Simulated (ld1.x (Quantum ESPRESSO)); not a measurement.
**In: two inputs for a TM semilocal potential**

Two related inputs are run: the one described here, and one that differs from it in little. What comes out is then tested.

Program: ld1.x (Quantum ESPRESSO) 7.5. Reference atom: LDA (PZ), scalar-relativistic, spherical and spin-unpolarised. All values are calculated.

## 1. The design

The settings as typed:

* element: indium (In, Z = 49)
* type: norm-conserving Troullier–Martins (semilocal form)
* frozen core: [Kr] 4d10
* valence charge: 3
* reference configuration: 5s1.5 5p0 (charge +1.5)
* partial waves: 5s (bound): rc 1.95 bohr; 5p (bound, empty): rc 2.65 bohr; 5d channel at -0.15 Ry: rc 1.46 bohr
* local potential: the d channel
* core correction: Bessel-smoothed model core inside 1.55 bohr

## 2. The first input

The input, In.in:

```
 &input
   title='In', zed=49., rel=1, dft='PZ', iswitch=3,
   config='[Kr] 4d10 5s1.5 5p0 5d-2',
   nld=3, rlderiv=2.90, eminld=-3.0, emaxld=5.0, deld=0.02
 /
 &inputp
   pseudotype=1, tm=.true., lloc=2,
   nlcc=.true., new_core_ps=.true., rcore=1.55,
   file_pseudopw='In.pp', file_wfcaegen='ae.wfc', file_wfcncgen='nc.wfc'
 /
3
5S  1  0   1.50   0.00  1.95  1.95  0.0
5P  2  1   0.00   0.00  2.65  2.65  0.0
5D  3  2  -2.00  -0.15  1.46  1.46  0.0
 &test
   configts(1)='5s1.5 5p0'
 /
```

Command:

```bash
$ ld1.x < In.in > In.out
```

Output in In.out (without the banner and most projector matrices):

```text
[... the first 50 lines are left out ...]

     --------------------- Generating NC pseudopotential ---------------------

      Generating local pot.: lloc=2, matching radius rcloc =   1.4600

      Computing core charge for nlcc:

       r > 1.56 : true rho core
      Core charge pseudized with two Bessel functions
      Integrated core pseudo-charge :  18.23

      Wfc   5S  rcut= 1.931  Using Troullier-Martins method

      Wfc   5P  rcut= 2.673  Using Troullier-Martins method

         NaN     0.00000
     0.00000         NaN

 %%%%%%%%%%%%%%%%%%%%%%%%%%%%%%%%%%%%%%%%%%%%%%%%%%%%%%%%%%%%%%%%%%%%%%%%%%%%%%
     Error in routine invmat (1):
     error in DGETRF
 %%%%%%%%%%%%%%%%%%%%%%%%%%%%%%%%%%%%%%%%%%%%%%%%%%%%%%%%%%%%%%%%%%%%%%%%%%%%%%

     stopping ...
```

It took 0.3 s on 1 thread, shared host.

## 3. What went wrong

The generator stops with "invmat: error in DGETRF". 

The neighbouring input differs in this: waves 5d channel at -0.15 Ry: rc 1.98 bohr.

## 4. The neighbouring input

Edit In.in of step 2 so:

```diff
@@ -13,3 +13,3 @@
 5P  2  1   0.00   0.00  2.65  2.65  0.0
-5D  3  2  -2.00  -0.15  1.46  1.46  0.0
+5D  3  2  -2.00  -0.15  1.98  1.98  0.0
  &test
```

Command:

```bash
$ ld1.x < In.in > In.out
```

The output, In.out (without the banner and most projector matrices):

```text
     Program LD1 v.7.5
     --------------------------- All-electron run ----------------------------

     In
     scalar relativistic calculation

     atomic number is 49.00
     dft =PZ   lsd =0 sic =0 latt =0  beta=0.20 tr2=1.0E-14
     Exchange-correlation= PZ
                           (   1   1   0   0   0   0   0)
     mesh =1241 r(mesh) = 100.30140 a.u. xmin = -7.00 dx = 0.01250
     1 Ry =  13.60569312 eV, c = 137.03599908

     n l     nl                  e(Ry)          e(Ha)          e(eV)
     1 0     1S 1( 2.00)     -2038.4122     -1019.2061    -27734.0104
     2 0     2S 1( 2.00)      -306.0722      -153.0361     -4164.3244
     2 1     2P 1( 6.00)      -274.9843      -137.4922     -3741.3521
     3 0     3S 1( 2.00)       -58.8001       -29.4000      -800.0159
     3 1     3P 1( 6.00)       -48.6187       -24.3093      -661.4911
     4 0     4S 1( 2.00)        -9.7178        -4.8589      -132.2175
     4 1     4P 1( 6.00)        -6.6739        -3.3369       -90.8030
     3 2     3D 1(10.00)       -32.7626       -16.3813      -445.7581
     4 2     4D 1(10.00)        -2.3066        -1.1533       -31.3824
     5 0     5S 1( 1.50)        -1.4433        -0.7217       -19.6376
     5 1     5P 1( 0.00)        -0.9204        -0.4602       -12.5233

     final scf error:  4.4E-15 reached in  24 iterations

     Etot =  -11751.838571 Ry,   -5875.919285 Ha, -159891.909226 eV

     Ekin =   12246.009043 Ry,    6123.004521 Ha,  166615.441019 eV
     Encl =  -28381.707836 Ry,  -14190.853918 Ha, -386152.807124 eV
     Eh   =    4691.727094 Ry,    2345.863547 Ha,   63834.199059 eV
     Exc  =    -307.866872 Ry,    -153.933436 Ha,   -4188.742181 eV

     normalization and overlap integrals

     s(1S/1S) =  1.000000  <r> =   0.0297  <r2> =    0.0012  r(max) =   0.0192
     s(2S/2S) =  1.000000  <r> =   0.1286  <r2> =    0.0195  r(max) =   0.1090
     s(2P/2P) =  1.000000  <r> =   0.1122  <r2> =    0.0154  r(max) =   0.0870
     s(3S/3S) =  1.000000  <r> =   0.3492  <r2> =    0.1395  r(max) =   0.3153
     s(3P/3P) =  1.000000  <r> =   0.3476  <r2> =    0.1402  r(max) =   0.3075
     s(4S/4S) =  1.000000  <r> =   0.8476  <r2> =    0.8141  r(max) =   0.7658
     s(4P/4P) =  1.000000  <r> =   0.9214  <r2> =    0.9723  r(max) =   0.8152
     s(3D/3D) =  1.000000  <r> =   0.3246  <r2> =    0.1252  r(max) =   0.2581
     s(4D/4D) =  1.000000  <r> =   1.1742  <r2> =    1.6495  r(max) =   0.9354
     s(5S/5S) =  1.000000  <r> =   2.3890  <r2> =    6.4483  r(max) =   2.0817
     s(5P/5P) =  1.000000  <r> =   2.9441  <r2> =    9.8421  r(max) =   2.5110

     ------------------------ End of All-electron run ------------------------

     --------------------- Generating NC pseudopotential ---------------------

      Generating local pot.: lloc=2, matching radius rcloc =   1.9800

      Computing core charge for nlcc:

       r > 1.56 : true rho core
      Core charge pseudized with two Bessel functions
      Integrated core pseudo-charge :  18.23

      Wfc   5S  rcut= 1.931  Using Troullier-Martins method

      Wfc   5P  rcut= 2.673  Using Troullier-Martins method

     ------------------- End of pseudopotential generation -------------------

     [... the all-electron block is printed once more ...]


     Computing logarithmic derivative in   2.89924
     Computing logarithmic derivative in   2.89924
     Computing the partial wave expansion
     R is outside the sphere for l=    0 j= 0.00
     R is outside the sphere for l=    1 j= 0.00
       no projector for channel:   2

     ---------------------- Testing the pseudopotential ----------------------

     In
     scalar relativistic calculation

     atomic number is 49.00   valence charge is  3.00
     dft =PZ   lsd =0 sic =0 latt =0  beta=0.20 tr2=1.0E-14
     mesh =1241 r(mesh) = 100.30140 xmin = -7.00 dx = 0.01250

     n l     nl             e AE (Ry)        e PS (Ry)    De AE-PS (Ry)
     1 0     5S   1( 1.50)       -1.44334       -1.44334        0.00000
     2 1     5P   1( 0.00)       -0.92044       -0.92044        0.00000

     eps = 4.0E-15  iter =  3

     Etot =  -11751.838571 Ry,   -5875.919285 Ha, -159891.909226 eV
     Etotps =   -34.614575 Ry,     -17.307288 Ha,    -470.955290 eV

     Ekin =       0.748002 Ry,       0.374001 Ha,      10.177090 eV
     Encl =       0.470176 Ry,       0.235088 Ha,       6.397068 eV
     Ehrt =       0.845262 Ry,       0.422631 Ha,      11.500382 eV
     Ecxc =     -32.781363 Ry,     -16.390682 Ha,    -446.013168 eV
     (Ecc =     -31.670095 Ry,     -15.835048 Ha,    -430.893595 eV)
     Epseu=      -3.896653 Ry,      -1.948326 Ha,     -53.016661 eV

     ---------------------- End of pseudopotential test ----------------------
```

Run time: 1.6 s. Hardware: 1 thread, shared host. (Generation and the later configuration tests together.)

Partial waves on a coarse radial grid (AE all-electron, PS pseudo):

```tsv
r (bohr)	5s AE	5s PS
0.132	-0.0568	0.0192
0.265	0.2319	0.0400
0.398	0.0073	0.0639
0.530	-0.2635	0.0925
0.663	-0.3592	0.1283
0.795	-0.2914	0.1728
0.928	-0.1316	0.2285
1.060	0.0567	0.2955
1.193	0.2395	0.3738
1.325	0.3962	0.4587
1.458	0.5224	0.5445
1.590	0.6161	0.6213
1.723	0.6814	0.6819
1.855	0.7211	0.7211
1.988	0.7401	0.7401
2.120	0.7420	0.7420
2.252	0.7308	0.7308
2.385	0.7093	0.7093
2.518	0.6802	0.6802
2.650	0.6460	0.6460
2.782	0.6085	0.6085
2.915	0.5688	0.5688
3.048	0.5282	0.5282
3.180	0.4881	0.4881
3.312	0.4488	0.4488
3.445	0.4106	0.4106
```

## 5. Testing the new file in other configurations

The input, In.test.in:

```
 &input
   title='In', zed=49., rel=1, dft='PZ', iswitch=2,
   config='[Kr] 4d10 5s1.5 5p0 5d-2'
 /
 &test
   file_pseudo='In.pp', nconf=10,
   configts(1)='5s1.5 5p0',
   configts(2)='5s2 5p1',
   configts(3)='5s2 5p0',
   configts(4)='5s1 5p0',
   configts(5)='5s2 5p1.3',
   configts(6)='5s1 5p2',
   configts(7)='5s0 5p3',
   configts(8)='5s1 5p1',
   configts(9)='5s1.5 5p0', lsdts(9)=1,
   configts(10)='5s2 5p1', lsdts(10)=1
 /
```

Command:

```bash
$ ld1.x < In.test.in > In.test.out
```

In.test.out, the pseudopotential blocks:

```text
     ---------------------- Testing the pseudopotential ----------------------

     In
     scalar relativistic calculation

     atomic number is 49.00   valence charge is  3.00
     dft =PZ   lsd =0 sic =0 latt =0  beta=0.20 tr2=1.0E-14
     mesh =1241 r(mesh) = 100.30140 xmin = -7.00 dx = 0.01250

     n l     nl             e AE (Ry)        e PS (Ry)    De AE-PS (Ry)
     1 0     5S   1( 1.50)       -1.44334       -1.44334        0.00000
     2 1     5P   1( 0.00)       -0.92044       -0.92044        0.00000

     eps = 5.1E-18  iter =  7

     Etot =  -11751.838571 Ry,   -5875.919285 Ha, -159891.909226 eV
     Etotps =   -34.614576 Ry,     -17.307288 Ha,    -470.955293 eV

     Ekin =       0.748002 Ry,       0.374001 Ha,      10.177087 eV
     Encl =       0.470176 Ry,       0.235088 Ha,       6.397070 eV
     Ehrt =       0.845262 Ry,       0.422631 Ha,      11.500382 eV
     Ecxc =     -32.781363 Ry,     -16.390682 Ha,    -446.013168 eV
     (Ecc =     -31.670095 Ry,     -15.835048 Ha,    -430.893595 eV)
     Epseu=      -3.896653 Ry,      -1.948326 Ha,     -53.016663 eV

     ---------------------- End of pseudopotential test ----------------------

     ---------------------- Testing the pseudopotential ----------------------

     In
     [...]
     n l     nl             e AE (Ry)        e PS (Ry)    De AE-PS (Ry)
     1 0     5S   1( 2.00)       -0.62375       -0.61693       -0.00682  !
     2 1     5P   1( 1.00)       -0.19867       -0.19667       -0.00200

     eps = 2.8E-15  iter =  9

     Etot =  -11752.891211 Ry,   -5876.445605 Ha, -159906.231119 eV
     Etotps =   -35.662670 Ry,     -17.831335 Ha,    -485.215338 eV
     dEtot_ae =      -1.052640 Ry
     dEtot_ps =      -1.048094 Ry,   Delta E=      -0.004546 Ry

     [...]
     ---------------------- End of pseudopotential test ----------------------

     ---------------------- Testing the pseudopotential ----------------------

     In
     [...]
     n l     nl             e AE (Ry)        e PS (Ry)    De AE-PS (Ry)
     1 0     5S   1( 2.00)       -1.12511       -1.11872       -0.00640  !
     2 1     5P   1( 0.00)       -0.63929       -0.63591       -0.00338

     eps = 9.4E-15  iter =  9

     Etot =  -11752.480021 Ry,   -5876.240011 Ha, -159900.636601 eV
     Etotps =   -35.254411 Ry,     -17.627206 Ha,    -479.660701 eV
     dEtot_ae =      -0.641450 Ry
     dEtot_ps =      -0.639836 Ry,   Delta E=      -0.001614 Ry

     [...]
     ---------------------- End of pseudopotential test ----------------------

     ---------------------- Testing the pseudopotential ----------------------

     In
     [...]
     n l     nl             e AE (Ry)        e PS (Ry)    De AE-PS (Ry)
     1 0     5S   1( 1.00)       -1.77333       -1.78327        0.00994  !
     2 1     5P   1( 0.00)       -1.21476       -1.22152        0.00676  !

     eps = 7.1E-15  iter =  5

     Etot =  -11751.034986 Ry,   -5875.517493 Ha, -159880.975900 eV
     Etotps =   -33.808525 Ry,     -16.904262 Ha,    -459.988415 eV
     dEtot_ae =       0.803585 Ry
     dEtot_ps =       0.806051 Ry,   Delta E=      -0.002466 Ry

     [...]
     ---------------------- End of pseudopotential test ----------------------

     ---------------------- Testing the pseudopotential ----------------------

     In
     [...]
     n l     nl             e AE (Ry)        e PS (Ry)    De AE-PS (Ry)
     1 0     5S   1( 2.00)       -0.49813       -0.49211       -0.00602  !
     2 1     5P   1( 1.30)       -0.08909       -0.08802       -0.00106

     eps = 8.2E-15  iter = 10

     Etot =  -11752.934003 Ry,   -5876.467002 Ha, -159906.813344 eV
     Etotps =   -35.705013 Ry,     -17.852506 Ha,    -485.791447 eV
     dEtot_ae =      -1.095432 Ry
     dEtot_ps =      -1.090437 Ry,   Delta E=      -0.004995 Ry

     [...]
     ---------------------- End of pseudopotential test ----------------------

     ---------------------- Testing the pseudopotential ----------------------

     In
     [...]
     n l     nl             e AE (Ry)        e PS (Ry)    De AE-PS (Ry)
     1 0     5S   1( 1.00)       -0.69700       -0.69398       -0.00302
     2 1     5P   1( 2.00)       -0.24957       -0.24842       -0.00115

     eps = 8.0E-15  iter = 12

     Etot =  -11752.454771 Ry,   -5876.227385 Ha, -159900.293050 eV
     Etotps =   -35.229523 Ry,     -17.614762 Ha,    -479.322080 eV
     dEtot_ae =      -0.616200 Ry
     dEtot_ps =      -0.614948 Ry,   Delta E=      -0.001252 Ry

     [...]
     ---------------------- End of pseudopotential test ----------------------

     ---------------------- Testing the pseudopotential ----------------------

     In
     [...]
     n l     nl             e AE (Ry)        e PS (Ry)    De AE-PS (Ry)
     1 0     5S   1( 0.00)       -0.76078       -0.76166        0.00088
     2 1     5P   1( 3.00)       -0.29353       -0.29338       -0.00015

     eps = 1.0E-14  iter = 14

     Etot =  -11751.997290 Ry,   -5875.998645 Ha, -159894.068716 eV
     Etotps =   -34.772417 Ry,     -17.386209 Ha,    -473.102838 eV
     dEtot_ae =      -0.158720 Ry
     dEtot_ps =      -0.157842 Ry,   Delta E=      -0.000878 Ry

     [...]
     ---------------------- End of pseudopotential test ----------------------

     ---------------------- Testing the pseudopotential ----------------------

     In
     [...]
     n l     nl             e AE (Ry)        e PS (Ry)    De AE-PS (Ry)
     1 0     5S   1( 1.00)       -1.19790       -1.19716       -0.00074
     2 1     5P   1( 1.00)       -0.69894       -0.69827       -0.00067

     eps = 3.2E-15  iter =  7

     Etot =  -11751.987927 Ry,   -5875.993964 Ha, -159893.941324 eV
     Etotps =   -34.763824 Ry,     -17.381912 Ha,    -472.985919 eV
     dEtot_ae =      -0.149356 Ry
     dEtot_ps =      -0.149248 Ry,   Delta E=      -0.000108 Ry

     [...]
     ---------------------- End of pseudopotential test ----------------------

     ---------------------- Testing the pseudopotential ----------------------

     In
     [...]
     n l     nl             e AE (Ry)        e PS (Ry)    De AE-PS (Ry)
     1 0     5S   1( 1.00)       -1.45673       -1.45652       -0.00022
     2 1     5P   1( 0.00)       -0.93262       -0.93249       -0.00013
     1 0     5S   2( 0.50)       -1.42824       -1.42866        0.00042
     2 1     5P   2( 0.00)       -0.90656       -0.90683        0.00027

     eps = 6.8E-18  iter =  7

     Etot =  -11751.842119 Ry,   -5875.921060 Ha, -159891.957504 eV
     Etotps =   -34.618047 Ry,     -17.309023 Ha,    -471.002520 eV
     dEtot_ae =      -0.003548 Ry
     dEtot_ps =      -0.003471 Ry,   Delta E=      -0.000077 Ry

     [...]
     ---------------------- End of pseudopotential test ----------------------

     ---------------------- Testing the pseudopotential ----------------------

     In
     [...]
     n l     nl             e AE (Ry)        e PS (Ry)    De AE-PS (Ry)
     1 0     5S   1( 1.00)       -0.63632       -0.62941       -0.00692  !
     2 1     5P   1( 1.00)       -0.21249       -0.21041       -0.00208
     1 0     5S   2( 1.00)       -0.60421       -0.59749       -0.00672  !
     2 1     5P   2( 0.00)       -0.17747       -0.17552       -0.00195

     eps = 3.8E-15  iter = 10

     Etot =  -11752.899776 Ry,   -5876.449888 Ha, -159906.347651 eV
     Etotps =   -35.671201 Ry,     -17.835601 Ha,    -485.331416 eV
     dEtot_ae =      -1.061205 Ry
     dEtot_ps =      -1.056626 Ry,   Delta E=      -0.004579 Ry

     [...]
     ---------------------- End of pseudopotential test ----------------------
```

Excitation and ionisation energies from 5s1.5 5p0, with the error of the potential. Spin-polarised rows fill open shells by Hund's rule and count from the unpolarised reference.

| valence configuration | charge | ΔE all-electron (eV) | error AE − PS (meV) |
| --- | --- | --- | --- |
| 5s2 5p1 | 0 | -14.322 | -62 |
| 5s2 5p0 | +1 | -8.727 | -22 |
| 5s1 5p0 | +2 | 10.933 | -34 |
| 5s2 5p1.3 | -0.3 | -14.904 | -68 |
| 5s1 5p2 | 0 | -8.384 | -17 |
| 5s0 5p3 | 0 | -2.159 | -12 |
| 5s1 5p1 | +1 | -2.032 | -1.5 |
| 5s1.5 5p0 (spin-polarised) | +1.5 | -0.048 | -1.0 |
| 5s2 5p1 (spin-polarised) | 0 | -14.438 | -62 |

## 6. Scattering by logarithmic derivatives

Taken from the files of the generation run. The phase is arctan(r·u′/u) with u = r·R, unwrapped, with energies in Ry. A pole is an energy at which the radial function vanishes at the test radius. The pseudo phase is shifted by a multiple of π to meet the all-electron one at the reference energy. Levels narrower than the energy grid can be missing from the poles. The last column is the largest difference on the grid between −1 and +1 Ry.

| channel | radius (bohr) | reference (Ry) | poles AE | poles PS | window around the reference with phases within 0.05 rad (Ry) | largest difference near zero (rad) |
| --- | --- | --- | --- | --- | --- | --- |
| s | 2.90 | -1.44 | -0.54 | -0.55, 4.72 | below 1.2 | 0.024 |
| p | 2.90 | -0.92 | 0.53 | 0.48 | below 1.9 | 0.012 |
| d | 2.90 | -0.15 | -2.25, 2.50 | -0.03, 4.06 | -1.5 to -0.1 | 2.933 |

Phases (rad) along the scan:

```tsv
E (Ry)	d AE	d PS	p AE	p PS
-3.00	1.321	-1.796	1.297	1.296
-2.52	1.196	-1.821	1.244	1.242
-2.04	-1.760	-1.855	1.147	1.145
-1.56	-1.852	-1.903	0.911	0.909
-1.08	-1.937	-1.980	0.008	0.007
-0.60	-2.085	-2.120	-1.119	-1.120
-0.12	-2.460	-2.463	-1.420	-1.424
0.36	-3.519	-6.291	-1.542	-1.549
0.84	-4.264	-7.122	-1.615	-1.627
1.32	-4.508	-7.474	-1.676	-1.697
1.80	-4.620	-7.629	-1.739	-1.782
2.28	-4.688	-7.714	-1.825	-1.932
2.76	-4.739	-7.768	-1.978	-2.385
3.24	-4.785	-7.806	-2.389	-3.810
3.72	-4.835	-7.836	-3.567	-4.373
4.20	-4.898	-7.861	-4.244	-4.537
4.68	-5.002	-7.883	-4.454	-4.615
```

## 7. Cutoff and ghost test in a Bessel basis

A separate test, outside the generator: the pseudo-atom's Hamiltonian at the reference potential is diagonalised in spherical Bessel functions j_l(qr) that vanish at 20 bohr, with q² up to the cutoff.

All-electron valence levels (Ry): 5s -1.4433, 5p -0.9204. The lowest levels of each channel (Ry) by cutoff; the last column sums, over occupied levels, occupation times the distance from the level at 400 Ry. A positive value at high cutoff is not a bound level.

```tsv
cutoff (Ry)	s #1	p #1	d #1	Σ f·Δε (mRy)
8	-1.4308	-0.9154	-0.3681	18.9
10	-1.4346	-0.9186	-0.3710	13.1
15	-1.4357	-0.9201	-0.3718	11.4
18	-1.4393	-0.9201	-0.3723	6.1
21	-1.4413	-0.9203	-0.3729	3.0
25	-1.4425	-0.9204	-0.3736	1.3
30	-1.4429	-0.9204	-0.3742	0.7
35	-1.4429	-0.9204	-0.3743	0.6
40	-1.4431	-0.9204	-0.3744	0.4
400	-1.4433	-0.9204	-0.3755	0.0
```

The sum stays within 10 mRy from 18 Ry and within 1 mRy from 30 Ry. The sum leaves out empty levels, which can need more. Ghost test: no level below the all-electron spectrum of its channel (s, p, d tested).

## 8. Summary of results

```
                                                quantity                                                                     value
                                             first input                                           failed: invmat: error in DGETRF
                                            second input                                                                 generated
               cutoffs for 10 and 1 mRy, occupied levels                                                           18 Ry and 30 Ry
                                            bound ghosts  none below the valence levels; a pole at negative energy in d is suspect
         largest test error (AE − PS), unpolarised tests                                                    -68 meV, for 5s2 5p1.3
largest phase difference near zero energy, channels read                                                                 2.933 rad
```

So this one change separates a failed generation from a finished one. By total energies transferability is fair: the largest error is 68 meV on 14.9 eV, for 5s2 5p1.3. It counts as soft on the atom at that tolerance, with 18 Ry needed at the looser tolerance. The ghost test, which looks below the valence levels, finds nothing, but the pseudo curve has an extra pole at negative energy (d at -0.03 Ry): a spurious bound state among the atom's levels is likely, and the file can't be cleared. Near zero energy the largest phase difference among the channels read is 2.93 rad, in the d channel. A step near π is an extra or missing state, not a misfit of shape. The pseudo curves have a pole with no partner nearby in the atom's: d at -0.03 Ry.
